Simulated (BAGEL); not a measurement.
# HF/3-21G (density fitting with cc-pvqz-jkfit) run of [CSO3F3]− (SMILES [O-]S(=O)(=O)C(F)(F)F)

What is the vertical singlet–triplet gap of [CSO3F3]− at HF/3-21G (density fitting with cc-pvqz-jkfit)? 

The results are computed with BAGEL 1.2.2.

4 further runs of the same task are left out: 4 that didn't finish.

**1. The system as given**

[CSO3F3]−: 8 atoms, total charge -1, spin state singlet. As SMILES, `[O-]S(=O)(=O)C(F)(F)F`. The shape is that of a PBE0-D4/def2-TZVPD optimisation.

Bond lengths: O1–S2 1.447 Å, S2–O3 1.447 Å, S2–O4 1.447 Å, S2–C5 1.853 Å, C5–F6 1.341 Å, C5–F7 1.341 Å, C5–F8 1.341 Å. Some angles: O1–S2–O3 115.5°, O1–S2–O4 115.5°, O1–S2–C5 102.4°, O3–S2–O4 115.5°, O3–S2–C5 102.4°, O4–S2–C5 102.4°, S2–C5–F6 111.9°, S2–C5–F7 111.9°, S2–C5–F8 111.9°, F6–C5–F7 106.9°.

**2. A single-point energy at HF/3-21G (density fitting with cc-pvqz-jkfit)**

Contents of job.json:

```json
{ "bagel" : [

{
  "title" : "molecule",
  "basis" : "3-21g",
  "df_basis" : "cc-pvqz-jkfit",
  "angstrom" : true,
  "geometry" : [
    { "atom" : "O", "xyz" : [      -0.452120,      -1.793850,       0.534600 ] },
    { "atom" : "S", "xyz" : [       0.514500,      -0.855220,       0.007850 ] },
    { "atom" : "O", "xyz" : [       1.622110,      -0.542800,       0.884460 ] },
    { "atom" : "O", "xyz" : [       0.853150,      -1.026290,      -1.388190 ] },
    { "atom" : "C", "xyz" : [      -0.440870,       0.732840,      -0.006730 ] },
    { "atom" : "F", "xyz" : [      -0.854330,       1.079580,       1.221330 ] },
    { "atom" : "F", "xyz" : [       0.292430,       1.753940,      -0.474640 ] },
    { "atom" : "F", "xyz" : [      -1.534870,       0.651830,      -0.778680 ] }
  ]
},

{
  "title" : "hf",
  "charge" : -1
},

{
  "title" : "print",
  "file" : "orbitals.molden",
  "orbitals" : true
}

]}
```

Run with:

```
$ BAGEL_NUM_THREADS=1 BAGEL job.json > job.out
```

Output:

```text
* using 1 threads per process

  ===============================================================
  ===============================================================

  *** Geometry ***

  { "atom" : "O", "xyz" : [     -0.854383,     -3.389885,      1.010248 ] },
  { "atom" : "S", "xyz" : [      0.972264,     -1.616132,      0.014834 ] },
  { "atom" : "O", "xyz" : [      3.065344,     -1.025743,      1.671387 ] },
  { "atom" : "O", "xyz" : [      1.612220,     -1.939407,     -2.623299 ] },
  { "atom" : "C", "xyz" : [     -0.833124,      1.384867,     -0.012718 ] },
  { "atom" : "F", "xyz" : [     -1.614450,      2.040111,      2.307979 ] },
  { "atom" : "F", "xyz" : [      0.552613,      3.314466,     -0.896940 ] },
  { "atom" : "F", "xyz" : [     -2.900484,      1.231780,     -1.471492 ] },

  Number of auxiliary basis functions:      890

  Since a DF basis is specified, we compute 2- and 3-index integrals:
    o Being stored without compression. Storage requirement is 0.041 GB

  Number of basis functions:       76
  Number of electrons      :       73

    * METHOD: MOLECULE                             0.83

  *** RHF ***

  === Nuclear Repulsion ===
   555.3700217781

      * DIIS with orbital gradients will be used.

  === RHF iteration (3-21g) ===
      0       -952.50685534          0.03184788           0.18
      1       -952.81965431          0.02169209           0.17
      2       -953.03006381          0.00116413           0.17
      3       -953.03185897          0.00033861           0.17
      4       -953.03200186          0.00011123           0.20
      5       -953.03202041          0.00003831           0.18
      6       -953.03202164          0.00001134           0.17
      7       -953.03202179          0.00000239           0.17
      8       -953.03202180          0.00000112           0.17
      9       -953.03202180          0.00000046           0.17
     10       -953.03202180          0.00000009           0.17
     11       -953.03202180          0.00000004           0.17
     12       -953.03202180          0.00000001           0.17
     13       -953.03202180          0.00000000           0.17
    * SCF iteration converged.

    * Permanent dipole moment:
           (    0.893157,    -1.484641,     0.013633) a.u.

    * METHOD: HF                                   2.77

    * METHOD: PRINT                                0.01

  ===============================================================
```

It took 4.2 s on 1 thread of Intel Xeon 6975P-C (Granite Rapids), shared host; peak memory 0.2 GiB.

**3. The triplet, same level**

Contents of hf.json:

```json
{ "bagel": [

{
  "title": "molecule",
  "basis": "3-21g",
  "df_basis": "cc-pvqz-jkfit",
  "angstrom": true,
  "geometry": [
    { "atom": "O", "xyz": [   -0.452120,   -1.793850,    0.534600 ] },
    { "atom": "S", "xyz": [    0.514500,   -0.855220,    0.007850 ] },
    { "atom": "O", "xyz": [    1.622110,   -0.542800,    0.884460 ] },
    { "atom": "O", "xyz": [    0.853150,   -1.026290,   -1.388190 ] },
    { "atom": "C", "xyz": [   -0.440870,    0.732840,   -0.006730 ] },
    { "atom": "F", "xyz": [   -0.854330,    1.079580,    1.221330 ] },
    { "atom": "F", "xyz": [    0.292430,    1.753940,   -0.474640 ] },
    { "atom": "F", "xyz": [   -1.534870,    0.651830,   -0.778680 ] }
  ]
},
{
  "title": "uhf",
  "charge": -1,
  "nopen": 2
},
{
  "title": "print",
  "file": "orbitals.molden",
  "orbitals": true
}

]}
```

Run with:

```
$ BAGEL_NUM_THREADS=1 BAGEL hf.json > hf.out
```

Output:

```text
* using 1 threads per process

  ===============================================================
  ===============================================================

  *** Geometry ***

  { "atom" : "O", "xyz" : [     -0.854383,     -3.389885,      1.010248 ] },
  { "atom" : "S", "xyz" : [      0.972264,     -1.616132,      0.014834 ] },
  { "atom" : "O", "xyz" : [      3.065344,     -1.025743,      1.671387 ] },
  { "atom" : "O", "xyz" : [      1.612220,     -1.939407,     -2.623299 ] },
  { "atom" : "C", "xyz" : [     -0.833124,      1.384867,     -0.012718 ] },
  { "atom" : "F", "xyz" : [     -1.614450,      2.040111,      2.307979 ] },
  { "atom" : "F", "xyz" : [      0.552613,      3.314466,     -0.896940 ] },
  { "atom" : "F", "xyz" : [     -2.900484,      1.231780,     -1.471492 ] },

  Number of auxiliary basis functions:      890

  Since a DF basis is specified, we compute 2- and 3-index integrals:
    o Being stored without compression. Storage requirement is 0.041 GB

  Number of basis functions:       76
  Number of electrons      :       73

    * METHOD: MOLECULE                             0.59

  *** Open-shell HF ***

  === Nuclear Repulsion ===
   555.3700217781

      * DIIS with orbital gradients will be used.

  === UHF iteration (3-21g) ===
      0       -951.99359307          0.06556518           0.34
      1       -952.29930410          0.05298108           0.33
      2       -952.50774886          0.03430116           0.32
      3       -952.67137262          0.00281607           0.37
      4       -952.69491573          0.00255030           0.33
      5       -952.70919500          0.00193196           0.33
      6       -952.72678127          0.00101136           0.33
      7       -952.72717454          0.00074458           0.33
      8       -952.72929693          0.00031469           0.33
      9       -952.72953033          0.00011020           0.33
     10       -952.72957860          0.00004391           0.33
     11       -952.72958040          0.00001234           0.34
     12       -952.72958061          0.00000533           0.33
     13       -952.72958066          0.00000198           0.33
     14       -952.72958067          0.00000069           0.33
     15       -952.72958067          0.00000036           0.33
     16       -952.72958067          0.00000018           0.34
     17       -952.72958067          0.00000018           0.33
     18       -952.72958067          0.00000016           0.33
     19       -952.72958067          0.00000016           0.34
     20       -952.72958067          0.00000016           0.33
     21       -952.72958067          0.00000016           0.33
     22       -952.72958067          0.00000016           0.33
     23       -952.72958067          0.00000015           0.33
     24       -952.72958067          0.00000016           0.32
     25       -952.72958067          0.00000015           0.32
     26       -952.72958067          0.00000012           0.32
     27       -952.72958067          0.00000007           0.32
     28       -952.72958067          0.00000004           0.33
     29       -952.72958067          0.00000003           0.32
     30       -952.72958067          0.00000002           0.33
     31       -952.72958067          0.00000002           0.33
     32       -952.72958067          0.00000001           0.32
     33       -952.72958067          0.00000001           0.33
    * SCF iteration converged.

    * S^2 (UHF) is 2.0305

    * Permanent dipole moment:
           (    0.799600,    -1.329120,     0.012169) a.u.

    * METHOD: UHF                                 11.49

    * METHOD: PRINT                                0.01

  ===============================================================
```

It took 13 s on 1 thread of Intel Xeon 6975P-C (Granite Rapids), shared host; peak memory 0.2 GiB.

**4. What came out**

Level: HF/3-21G (density fitting with cc-pvqz-jkfit).

| quantity | value |
| --- | --- |
| singlet: total energy | -953.03202 Eh |
| singlet: HOMO energy | -7.02 eV |
| singlet: LUMO energy | 11.51 eV |
| singlet: HOMO–LUMO gap (to an unbound level, set by the basis) | 18.53 eV |
| triplet: total energy | -952.72958 Eh |
| triplet: ⟨S²⟩ | 2.030 |
| vertical energy of the triplet above the singlet | 8.230 eV |

In words: At this shape the triplet lies 8.23 eV (794 kJ/mol) above the singlet. For an anion a state so high probably lies above electron detachment.
